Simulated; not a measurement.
# Cd4S: what a guessed cell relaxes into, part 2 of 2

The task: take a trial cell of Cd4S to zero force and stress.

DFT PBE, scalar-relativistic, plane waves, PAW. The steps go on from the part before.

## 4. Final relaxation

The end of the coarse run is made exact in the group found at a tolerance of 0.06 Å and reduced to its primitive cell.

File input.yaml:

```yaml
crystal:
  lattice:
    - [-3.2074362749, 3.2074362749, 3.2074362749]
    - [3.2074362749, -3.2074362749, 3.2074362749]
    - [3.2074362749, 3.2074362749, -3.2074362749]
  atoms:
    - { symbol: Cd, position: [0.0, 0.5, 0.0] }
    - { symbol: Cd, position: [0.5, 0.5, 0.5] }
    - { symbol: Cd, position: [0.0, 0.0, 0.5] }
    - { symbol: Cd, position: [0.5, 0.0, 0.0] }
    - { symbol: S, position: [0.0, 0.0, 0.0] }
basis:
  ecutwfc: 420
kpoints:
  mp_grid: { grid: [8, 8, 8] }
hamiltonian:
  xc: pbe
scf:
  occupations: { method: gaussian, width: 0.1 }
output:
  forces: true
  stress: true
  eigenvalues: true
  write_density: true
  write_potential: true
  elf: true
  volumetric_format: npy
relax:
  adjacent_minimum: "off"
  f_tol: 0.01
  max_steps: 80
  cell: { stress_tol: 0.05 }
```

The run is started by

```bash
$ dft run input.yaml --threads 1 --pin off --max-ram 2560MiB --backend cpu --events-out ev --progress --plain --runs-dir out
```

Standard output, cut to the lines that bear on the results:

```text
Warning: RAYON_NUM_THREADS=1 ignored (pool sized by the plan → 1); use --threads N
[...]
Pseudopotentials: kind: paw
Pseudopotential: Cd, paw, valence charge 20, recommended cutoff 420 eV (normal), Cd.paw
Pseudopotential: S, paw, valence charge 6, recommended cutoff 420 eV (normal), S.paw
Functional definition: PBE
[...]
Crystal: 5 atoms, lattice volume = 131.988 Å³
Basis set: ecut = 420 eV, 2587 PW (Γ), exchange–correlation on 80×80×80 points (8 copies of the dense FFT grid, shifted against one another)
Bands: 52, of which v1, the nominal top of the filled ones, is band 43 counted from 1 (42 counted from 0)
Symmetry: 48 space group operations
Space group: Im-3m (ITA 229), of the structure as read, at distance tolerance 5.1e-5 Å
k-points: 29 of 512
[...]
SCF iter   1: F=—  HF=-33918.949073 eV  |F-HF|=—  |Δ(HF+E_count)|=         —  Δρ=2.36e-3  dr2=1.61e-2  ethr=1.77e-3  ⟨swp⟩=7.1  Hψ=5388  notcnv=0  defer=8
[...]
  atom   5  S     -0.00000000     0.00000000     0.00000000
[...]
--- Stress (GPa, compression-positive) ---
        0.017218       0.000000      -0.000000
        0.000000       0.017218      -0.000000
        0.000000       0.000000       0.017218
  P = ⅓ Tr σ = 0.0172 GPa (0.172 kbar)
--- Band table (eV; the first three rows and the last of 29) ---
[...]
--- Relaxed structure (2 steps of the walk, 2 accepted, 1 SCFs on fresh bases) ---
  F+E_penalty+E_count = -33918.94720549 eV   max|allowed force component| = 3.524e-29 eV/Å   (the final SCF, on the basis selected at the relaxed cell)
  cell:  # Å, volume = 132.6514 Å³
    - [-3.212802161764617, 3.212802161764617, 3.212802161764617]
    - [3.212802161764617, -3.212802161764617, 3.212802161764617]
    - [3.212802161764617, 3.212802161764617, -3.212802161764617]
  atoms:
    - { symbol: Cd, position: [0.0, 0.5, 0.0] }
    - { symbol: Cd, position: [0.5, 0.5, 0.5] }
    - { symbol: Cd, position: [0.0, 0.0, 0.5] }
    - { symbol: Cd, position: [0.5, 0.0, 0.0] }
    - { symbol: S, position: [1.2509536299148569e-37, 3.811499341146829e-37, 5.0624529710616855e-37] }
```

Run time: 35 s. Hardware: 1 thread of Intel Xeon at 2.70GHz, shared host; peak memory 0.49 GiB.

Relaxation path:

| step | energy from step 1 (eV/cell) | largest force component (eV/Å) | pressure (GPa) | volume (Å³) |
| --- | --- | --- | --- | --- |
| 1 | 0.0000 | 0.0000 | 0.19 | 131.99 |
| 2 | -0.0002 | 0.0000 | 0.02 | 132.65 |
| 3 | -0.0004 | 0.0000 | 0.02 | 132.65 |

Step 1 is the start. Step 3 repeats the geometry before it on a plane-wave basis chosen anew for that cell, so its energy need not be comparable with the rows above.

Lengths and angles in the start's conventional setting:

|  | before | after | change |
| --- | --- | --- | --- |
| a (Å) | 6.415 | 6.426 | +0.2 % |
| b (Å) | 6.415 | 6.426 | +0.2 % |
| c (Å) | 6.415 | 6.426 | +0.2 % |
| volume (Å³/atom) | 26.40 | 26.53 | +0.5 % |
| shortest distance (Å) | 2.778 | 2.782 | +0.2 % |
| space group (0.01 Å) | Im-3m | Im-3m | same |

The run keeps the 48 symmetry operations of the start, so it could not have lowered the symmetry.

The maps below are laid out on this run's own conventional cell (a, b, c = 6.426, 6.426, 6.426 Å).

Density in a lattice plane of the grid's cell (edges 6.43 and 6.43 Å, at 0.250 of the third edge), which holds Cd.

Ten even steps from ' ' (0.05 e/Å³) to '@' (26.59 e/Å³):
```
                                                
                                                
          ......                  ......        
        ::==**==::              ::==**==..      
        --##@@##--              --##@@##--      
        ::==**==::              ..==**==::      
          ......                  ......        
                                                
                                                
                                                
                                                
                                                
          ......                  ......        
        ::==**==::              ::==**==::      
        --##@@##--              --##@@##--      
        ::==**==::              ::==**==::      
          ......                  ......        
                                                
                                                
                                                
```
Columns run along the first of these edges and rows up along the second, over one cell in 24 and 20 even steps from the bottom left corner. Atoms in the plane (fractional): Cd at (0.75, 0.75), Cd at (0.25, 0.25), Cd at (0.25, 0.75), Cd at (0.75, 0.25).

ELF in the same plane.

Ten even steps from '0' (0.14) to '9' (0.92):
```
000000000011111000000000
000001110000110001110000
000123432100000123432100
000246764200000246764200
001358985310001358985310
000246764200000246764200
000123432100000123432100
100001110000000001110001
111000000000000000000011
011100000000000000000111
111000000000000000000011
110001110000000001110001
000123432100000123432100
000246764200000246764200
001358985310001358985310
000246764200000246764200
000123432100000123432100
000001110001110001110000
000000000011111000000000
000000000111011100000000
```
Columns run along the first of these edges and rows up along the second, over one cell in 24 and 20 even steps from the bottom left corner. Atoms in the plane (fractional): Cd at (0.75, 0.75), Cd at (0.25, 0.25), Cd at (0.25, 0.75), Cd at (0.75, 0.25).

Both are smooth fields of the valence electrons: close to the nuclei they are not physical.

Maxima of ELF outside the ion cores: 0.85 in the shell around S, 0.8 Å from S.

## 5. Outcome

This closing draws on all 2 parts. Changes of volume or cell count from the first structure of part 1.

```
                              quantity                                                                      value
symmetry at the end (tolerance 0.05 Å)                                                space group Im-3m (No. 229)
                     conventional cell  a = 6.426 Å, b = 6.426 Å, c = 6.426 Å, α = 90.00°, β = 90.00°, γ = 90.00°
                                volume                                                              26.53 Å³/atom
              energy over the elements                                                              +0.18 eV/atom
                       gap on the mesh                                                               none (metal)
```

What this shows: The symmetry goes from space group I-43m (No. 217) to space group Im-3m (No. 229), and the volume per atom shrinks by 7.4 % from the first guess. The formation energy is positive, so the separate elements lie lower. No finished test with a distortion of lower symmetry is shown, so the end may be a saddle point. Spin polarisation is off in the runs that give these values; a magnetic solution could lie lower.
